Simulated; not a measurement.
Debugging a single point in a Gaussian basis of Cl2FH2NZr, SMILES [NH2][Zr]([F])([Cl])[Cl] (unnamed code's Python interface).

`cl2fh2nzr_energy.py`
```python
import dft as az

geometry_ang = [
    ('N', (-0.09023, 1.32637, -0.03621)),
    ('Zr', (0.03721, -0.65992, -0.02436)),
    ('F', (-1.56172, -1.50189, -0.45226)),
    ('Cl', (0.62963, -1.43673, 2.02475)),
    ('Cl', (1.57911, -1.52725, -1.44985)),
    ('H', (-0.27363, 1.90072, 0.79332)),
    ('H', (-0.32037, 1.8987, -0.85538)),
]
mol = az.Crystal.molecule()
for symbol, xyz in geometry_ang:
    mol = mol.atom(symbol, xyz)

base = (
    mol.calculation()
    .basis(gaussian='def2-SVPDX')
    .functional('hf')
)
result = base.run(threads=1)
data = result.report

print('reference energy %16.6f eV' % data['reference_energy_ev'])
print('total energy     %16.6f eV' % data['free_energy_ev'])
print('occupied orbitals outside the frozen core (up, down):', data['n_occupied'], ' frozen:', data['n_frozen'], ' virtual:', data['n_virtual'])

state = data['mean_field']['state']
print(f'mean field: {state["energy"]["hartree"]:.7f} Ha, <S^2> = {abs(state["spin_squared"]):.4f}, stability: {state.get("stability", {}).get("kind")}')
```

```console
$ python cl2fh2nzr_energy.py
Traceback (most recent call last):
  File "cl2fh2nzr_energy.py", line 21, in <module>
    result = base.run(threads=1)
  ...
dft.GaussianBasisError: pseudopotentials/gaussian/def2-svpdx.bse can't be read: No such file or directory (os error 2)
$ echo $?
1
```
(Library frames cut from the traceback.)

Why does it end like this?

The fault: the library has no basis set of that name. Mended:

```diff
--- before
+++ after
@@ -17,3 +17,3 @@
     mol.calculation()
-    .basis(gaussian='def2-SVPDX')
+    .basis(gaussian='def2-SVPD')
     .functional('hf')
```

With that change:

```console
$ python cl2fh2nzr_energy.py
reference energy    -30489.680809 eV
total energy        -30489.680809 eV
occupied orbitals outside the frozen core (up, down): [32, 32]  frozen: 0  virtual: [115, 115]
mean field: -1120.4751031 Ha, <S^2> = 0.0000, stability: minimum
```

Total energies depend on the basis set; only differences at equal settings carry meaning. The geometry is a force-field or estimated start, not a minimum of this method, and the basis set is short of its limit. def2 sets replace the cores of elements past krypton by effective core potentials. The whole script took 3.3 s on 1 thread of Arm Neoverse V1, with other jobs on the host, peak memory 0.37 GiB.
